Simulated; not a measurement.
# CAM-B3LYP/6-31G(d) (spherical functions) run of C3H10NP (SMILES CP(C)(C)=N)

Aim: the electronic atomisation energy of C3H10NP at CAM-B3LYP/6-31G* (spherical functions), from 5 runs. 

The calculation is run with an electronic-structure code.

86 further runs of the same task are left out: 86 set aside as unsound or not needed.

## (1) Starting point

C3H10NP: 15 atoms, total charge 0, spin state singlet. SMILES: `CP(C)(C)=N`. Geometry: relaxed at PBE0-D4/def2-TZVP.

Bond lengths: C1–P2 1.821 Å, P2–C3 1.821 Å, P2–C4 1.800 Å, P2–N5 1.557 Å, C1–H6 1.092 Å, C1–H7 1.092 Å, C1–H8 1.091 Å, C3–H9 1.092 Å, C3–H10 1.091 Å, C3–H11 1.092 Å, C4–H12 1.091 Å, C4–H13 1.091 Å, C4–H14 1.091 Å, N5–H15 1.011 Å. Some angles: C1–P2–C3 102.4°, C1–P2–C4 104.7°, C1–P2–N5 118.0°, C3–P2–C4 104.7°, C3–P2–N5 118.0°, C4–P2–N5 107.7°, P2–C1–H6 109.0°, P2–C1–H7 112.3°, P2–C1–H8 108.6°, P2–C3–H9 109.0°.

## (2) A single-point energy at CAM-B3LYP/6-31G(d) (spherical functions)

Contents of run.yaml:

```yaml
crystal:
  periodic: [false, false, false]
  atoms:
    - {symbol: C, position_ang: [-1.617390, 0.188470, 0.317020]}
    - {symbol: P, position_ang: [0.100190, 0.341500, -0.267080]}
    - {symbol: C, position_ang: [1.053810, 0.152060, 1.272220]}
    - {symbol: C, position_ang: [0.407880, -1.175430, -1.185510]}
    - {symbol: N, position_ang: [0.450250, 1.537900, -1.200290]}
    - {symbol: H, position_ang: [-1.860440, 1.052310, 0.939680]}
    - {symbol: H, position_ang: [-1.778920, -0.722680, 0.897680]}
    - {symbol: H, position_ang: [-2.281940, 0.192170, -0.548560]}
    - {symbol: H, position_ang: [0.868540, 1.015650, 1.914770]}
    - {symbol: H, position_ang: [2.116300, 0.131260, 1.024150]}
    - {symbol: H, position_ang: [0.787840, -0.757150, 1.816300]}
    - {symbol: H, position_ang: [0.182960, -2.059590, -0.587070]}
    - {symbol: H, position_ang: [1.455280, -1.192510, -1.488920]}
    - {symbol: H, position_ang: [-0.211330, -1.170900, -2.083270]}
    - {symbol: H, position_ang: [0.326970, 2.466920, -0.821150]}
basis:
  gaussian:
    orbitals: 6-31G_st_-spherical.json
magnetization:
  spin_polarized: false
hamiltonian:
  xc: {name: CAM-B3LYP}
accuracy: high
output: {orbitals: {seedname: orbitals}}
```

The basis set 6-31G* is read from a file made from the Basis Set Exchange's data (not shown).

Run with:

```bash
$ dft run run.yaml --threads 1 --pin off --max-ram 3480MiB --events-out events.jsonl --progress --plain --runs-dir runs
```

The program printed:

```text
Warning: RAYON_NUM_THREADS=1 ignored (pool sized by the plan → 1); use --threads N
Functional definition: CAM-B3LYP
  name "CAM-B3LYP"
  parameter alpha = 0.19
  parameter beta = 0.46
  parameter omega = 0.33/bohr
  parameter ac = 0.81
  exchange = (1 - alpha - beta)*b88_x + beta*b88_x_sr(omega) + alpha*exact_x + beta*exact_x_lr(omega)
  correlation = (1 - ac)*vwn5_c + ac*lyp_c
2378 factors; integrals over basis functions are off by at most 4.1e-9 eV
493 factors; integrals over basis functions are off by at most 2.4e-9 eV
mean field evaluation 1: about -14039.5736 eV, gradient 6.7e1 eV
mean field evaluation 2: about -14037.5301 eV, gradient 7.2e1 eV
mean field evaluation 4: about -14049.1612 eV, gradient 1.6e0 eV
mean field evaluation 8: about -14049.4746 eV, gradient 1.5e-1 eV
mean field evaluation 16: about -14049.4747 eV, gradient 4.6e-5 eV
mean field -14049.47468945 eV, -516.3086717614 hartree, gradient 3.6e-8 eV, S^2 0.000000; 0 other end points of the search recorded, 0 dependent functions left out
reference -14049.47470799 eV, -516.3086724428 hartree; 25, 25 occupied and 69, 69 virtual orbitals, 2378 factors
Total energy: -14049.47470799 eV, -516.3086724428 hartree
```

Run time: 16 s. Hardware: 1 thread of Arm Neoverse V2, shared host; peak memory 0.43 GiB.

## (3) The C atom, same level

Contents of input.yaml:

```yaml
crystal:
  periodic: [false, false, false]
  atoms:
    - {symbol: C, position_ang: [0.000000, 0.000000, 0.000000]}
basis:
  gaussian:
    orbitals: 6-31G_st_-spherical.json
magnetization:
  spin_polarized: true
  initial_magnetization: 2
hamiltonian:
  xc: {name: CAM-B3LYP}
accuracy: high
```

The basis set 6-31G* is read from a file made from the Basis Set Exchange's data (not shown).

Run the same way, it converges to -37.82190 Eh (log not shown).

## (4) The H atom at the same level

Contents of in.yaml:

```yaml
crystal:
  periodic: [false, false, false]
  atoms:
    - symbol: H
      position_ang: [0.000000, 0.000000, 0.000000]
basis:
  gaussian:
    orbitals: "6-31G*"
hamiltonian:
  xc: {name: CAM-B3LYP}
accuracy: high
magnetization:
  spin_polarized: true
  initial_magnetization: 1
```

Run the same way, it converges to -0.49683 Eh (log not shown).

## (5) The N atom

Contents of run.yaml:

```yaml
crystal:
  periodic: [false, false, false]
  atoms:
    - {symbol: N, position_ang: [0.000000, 0.000000, 0.000000]}
basis:
  gaussian:
    orbitals: 6-31G_st_-spherical.json
accuracy: high
magnetization:
  spin_polarized: true
  initial_magnetization: 3
hamiltonian:
  xc: {name: CAM-B3LYP}
```

The basis set 6-31G* is read from a file made from the Basis Set Exchange's data (not shown).

Run the same way, it converges to -54.56131 Eh (log not shown).

## (6) The P atom

Contents of input.yaml:

```yaml
crystal:
  periodic: [false, false, false]
  atoms:
    - symbol: P
      position_ang: [0.000000, 0.000000, 0.000000]
basis:
  gaussian: {orbitals: 6-31G_st_-spherical.json}
magnetization: {spin_polarized: true, initial_magnetization: 3}
hamiltonian: {xc: {name: CAM-B3LYP}}
accuracy: high
```

The basis set 6-31G* is read from a file made from the Basis Set Exchange's data (not shown).

Run the same way, it converges to -341.24503 Eh (log not shown).

## (7) Results

Level: CAM-B3LYP/6-31G* (spherical functions).

| quantity | value |
| --- | --- |
| molecule: total energy | -516.30867 Eh |
| molecule: HOMO energy | -7.04 eV |
| molecule: LUMO energy | 3.11 eV |
| molecule: HOMO–LUMO gap | 10.15 eV |
| C atom: total energy | -37.82190 Eh |
| C atom: ⟨S²⟩ | 2.002 |
| H atom: total energy | -0.49683 Eh |
| H atom: ⟨S²⟩ | 0.750 |
| N atom: total energy | -54.56131 Eh |
| N atom: ⟨S²⟩ | 3.752 |
| P atom: total energy | -341.24503 Eh |
| P atom: ⟨S²⟩ | 3.750 |
| electronic atomisation energy | 56.283 eV |

Taking the molecule apart into free atoms costs 56.28 eV (5430 kJ/mol), before zero-point energy and without spin-orbit coupling.
